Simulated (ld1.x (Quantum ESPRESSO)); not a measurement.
**Pseudopotential generation for tungsten: TM, PBE**

Task: generate the file, and judge it by its errors in other configurations, its logarithmic derivatives, its ghosts and its cutoff.

Program: ld1.x (Quantum ESPRESSO) 7.5. Reference atom: PBE, scalar-relativistic, spherical and spin-unpolarised. All values are calculated.

### 1 The atom and the settings

Typed settings, in words:

| Item | Value |
| --- | --- |
| element | tungsten (W, Z = 74) |
| type | norm-conserving Troullier–Martins (Kleinman–Bylander form) |
| frozen core | [Xe] |
| valence charge | 20 |
| reference configuration | 4f13.5 5d4.5 6s2 6p0 |
| partial waves | 6s (bound): rc 2.35 bohr; 5d (bound): rc 1.50 bohr; 4f (bound): rc 0.80 bohr; 6p (bound, empty): rc 2.60 bohr |
| local potential | the p channel |
| core correction | a·sin(br)/r model core, default radius (core density twice the valence density) |

### 2 Generation

W.in reads:

```
 &input
   title='W', zed=74., rel=1, dft='PBE', iswitch=3,
   config='[Xe] 4f13.5 5d4.5 6s2 6p0',
   nld=4, rlderiv=2.85, eminld=-5.0, emaxld=5.0, deld=0.02
 /
 &inputp
   pseudotype=2, tm=.true., lloc=1,
   nlcc=.true.,
   file_pseudopw='W.UPF', file_wfcaegen='ae.wfc', file_wfcncgen='nc.wfc', file_beta='beta', file_chi='chi'
 /
4
6S  1  0   2.00   0.00  2.35  2.35  0.0
5D  3  2   4.50   0.00  1.50  1.50  0.0
4F  4  3  13.50   0.00  0.80  0.80  0.0
6P  2  1   0.00   0.00  2.60  2.60  0.0
 &test
   configts(1)='4f13.5 5d4.5 6s2 6p0'
 /
```

Started as:

```
$ ld1.x < W.in > W.out
```

What the program wrote to W.out (without the banner and most projector matrices):

```text
     Program LD1 v.7.5
     --------------------------- All-electron run ----------------------------

     W
     scalar relativistic calculation

     atomic number is 74.00
     dft =PBE   lsd =0 sic =0 latt =0  beta=0.20 tr2=1.0E-14
     Exchange-correlation= PBE
                           (   1   4   3   4   0   0   0)
     mesh =1273 r(mesh) =  99.08072 a.u. xmin = -7.00 dx = 0.01250
     1 Ry =  13.60569312 eV, c = 137.03599908

     n l     nl                  e(Ry)          e(Ha)          e(eV)
     1 0     1S 1( 2.00)     -5108.3763     -2554.1882    -69503.0007
     2 0     2S 1( 2.00)      -881.9986      -440.9993    -12000.2029
     2 1     2P 1( 6.00)      -771.3067      -385.6533    -10494.1622
     3 0     3S 1( 2.00)      -203.4683      -101.7341     -2768.3266
     3 1     3P 1( 6.00)      -170.6945       -85.3472     -2322.4168
     4 0     4S 1( 2.00)       -42.2733       -21.1366      -575.1575
     4 1     4P 1( 6.00)       -31.5133       -15.7567      -428.7604
     3 2     3D 1(10.00)      -133.0231       -66.5116     -1809.8717
     5 0     5S 1( 2.00)        -5.9587        -2.9793       -81.0717
     5 1     5P 1( 6.00)        -3.2838        -1.6419       -44.6784
     4 2     4D 1(10.00)       -17.8823        -8.9412      -243.3014
     4 3     4F 1(13.50)        -2.7656        -1.3828       -37.6284
     5 2     5D 1( 4.50)        -0.3664        -0.1832        -4.9854
     6 0     6S 1( 2.00)        -0.4243        -0.2121        -5.7724
     6 1     6P 1( 0.00)        -0.0985        -0.0493        -1.3407

     final scf error:  2.0E-15 reached in  26 iterations

     Etot =  -32283.906688 Ry,  -16141.953344 Ha, -439244.927204 eV

     Ekin =   35579.780975 Ry,   17789.890487 Ha,  484087.581325 eV
     Encl =  -79807.792047 Ry,  -39903.896024 Ha,-1085840.327421 eV
     Eh   =   12588.898914 Ry,    6294.449457 Ha,  171280.695383 eV
     Exc  =    -644.794529 Ry,    -322.397265 Ha,   -8772.876491 eV

     normalization and overlap integrals

     s(1S/1S) =  1.000000  <r> =   0.0183  <r2> =    0.0005  r(max) =   0.0115
     s(2S/2S) =  1.000000  <r> =   0.0776  <r2> =    0.0071  r(max) =   0.0653
     s(2P/2P) =  1.000000  <r> =   0.0694  <r2> =    0.0059  r(max) =   0.0541
     s(3S/3S) =  1.000000  <r> =   0.2010  <r2> =    0.0462  r(max) =   0.1842
     s(3P/3P) =  1.000000  <r> =   0.2013  <r2> =    0.0470  r(max) =   0.1842
     s(4S/4S) =  1.000000  <r> =   0.4491  <r2> =    0.2277  r(max) =   0.4204
     s(4P/4P) =  1.000000  <r> =   0.4774  <r2> =    0.2592  r(max) =   0.4419
     s(3D/3D) =  1.000000  <r> =   0.1824  <r2> =    0.0390  r(max) =   0.1490
     s(5S/5S) =  1.000000  <r> =   1.0595  <r2> =    1.2612  r(max) =   0.9593
     s(5P/5P) =  1.000000  <r> =   1.2366  <r2> =    1.7344  r(max) =   1.0870
     s(4D/4D) =  1.000000  <r> =   0.5101  <r2> =    0.3014  r(max) =   0.4531
     s(4F/4F) =  1.000000  <r> =   0.5987  <r2> =    0.4478  r(max) =   0.4257
     s(5D/5D) =  1.000000  <r> =   2.0024  <r2> =    4.8958  r(max) =   1.4673
     s(6S/6S) =  1.000000  <r> =   3.1423  <r2> =   11.2967  r(max) =   2.6404
     s(6P/6P) =  1.000000  <r> =   4.8128  <r2> =   27.3152  r(max) =   3.7004

     ------------------------ End of All-electron run ------------------------

     --------------------- Generating NC pseudopotential ---------------------

      Generating local pot.: lloc=1, matching radius rcloc =   2.6000

      Computing core charge for nlcc:

       r > 0.51 : true rho core
       r < 0.51 : rho core = a sin(br)/r    a= 129.91  b=   4.75

      Integrated core pseudo-charge :  29.48

      Wfc   6S  rcut= 2.330  Using Troullier-Martins method

      Wfc   5D  rcut= 1.486  Using Troullier-Martins method

      Wfc   4F  rcut= 0.795  Using Troullier-Martins method

     ------------------- End of pseudopotential generation -------------------

     [... the all-electron block is printed once more ...]


     Computing logarithmic derivative in   2.86396
     Computing logarithmic derivative in   2.86396
     Computing the partial wave expansion
     R is outside the sphere for l=    0 j= 0.00
       no projector for channel:   1
     R is outside the sphere for l=    2 j= 0.00
     R is outside the sphere for l=    3 j= 0.00

     ---------------------- Testing the pseudopotential ----------------------

     W
     scalar relativistic calculation

     atomic number is 74.00   valence charge is 20.00
     dft =PBE   lsd =0 sic =0 latt =0  beta=0.20 tr2=1.0E-14
     mesh =1273 r(mesh) =  99.08072 xmin = -7.00 dx = 0.01250

     n l     nl             e AE (Ry)        e PS (Ry)    De AE-PS (Ry)
     4 3     4F   1(13.50)       -2.76563       -2.76557       -0.00007
     3 2     5D   1( 4.50)       -0.36642       -0.36641       -0.00001
     1 0     6S   1( 2.00)       -0.42426       -0.42426        0.00000
     2 1     6P   1( 0.00)       -0.09854       -0.09854        0.00000

     eps = 7.7E-15  iter = 15

     Etot =  -32283.906688 Ry,  -16141.953344 Ha, -439244.927204 eV
     Etotps =  -515.787722 Ry,    -257.893861 Ha,   -7017.649467 eV

     Ekin =     860.426703 Ry,     430.213351 Ha,   11706.701673 eV
     Encl =    -754.924184 Ry,    -377.462092 Ha,  -10271.266774 eV
     Ehrt =     381.981705 Ry,     190.990853 Ha,    5197.125858 eV
     Ecxc =    -168.507389 Ry,     -84.253695 Ha,   -2292.659825 eV
     (Ecc =     -99.000019 Ry,     -49.500010 Ha,   -1346.963879 eV)
     Epseu=    -834.764558 Ry,    -417.382279 Ha,  -11357.550399 eV

     ---------------------- End of pseudopotential test ----------------------
```

It took 6 s on 1 thread of AMD EPYC 7R43, shared host. (Generation and the later configuration tests together.)

Partial waves on a coarse radial grid (AE all-electron, PS pseudo):

| r (bohr) | 4f AE | 4f PS |
| --- | --- | --- |
| 0.130 | 0.3210 | 0.0902 |
| 0.260 | 1.0098 | 0.7697 |
| 0.390 | 1.3036 | 1.4072 |
| 0.520 | 1.2610 | 1.3476 |
| 0.650 | 1.0867 | 1.0952 |
| 0.780 | 0.8895 | 0.8895 |
| 0.910 | 0.7101 | 0.7101 |
| 1.040 | 0.5597 | 0.5597 |
| 1.170 | 0.4378 | 0.4378 |
| 1.300 | 0.3412 | 0.3412 |
| 1.430 | 0.2654 | 0.2654 |
| 1.560 | 0.2064 | 0.2064 |
| 1.690 | 0.1606 | 0.1606 |
| 1.820 | 0.1251 | 0.1251 |
| 1.950 | 0.0976 | 0.0976 |
| 2.080 | 0.0763 | 0.0763 |
| 2.210 | 0.0597 | 0.0597 |
| 2.340 | 0.0468 | 0.0468 |
| 2.470 | 0.0368 | 0.0368 |
| 2.600 | 0.0290 | 0.0290 |
| 2.730 | 0.0228 | 0.0228 |
| 2.860 | 0.0180 | 0.0180 |
| 2.990 | 0.0142 | 0.0142 |
| 3.120 | 0.0113 | 0.0113 |
| 3.250 | 0.0089 | 0.0089 |
| 3.380 | 0.0071 | 0.0071 |

(Continued in part 2 of 2.)
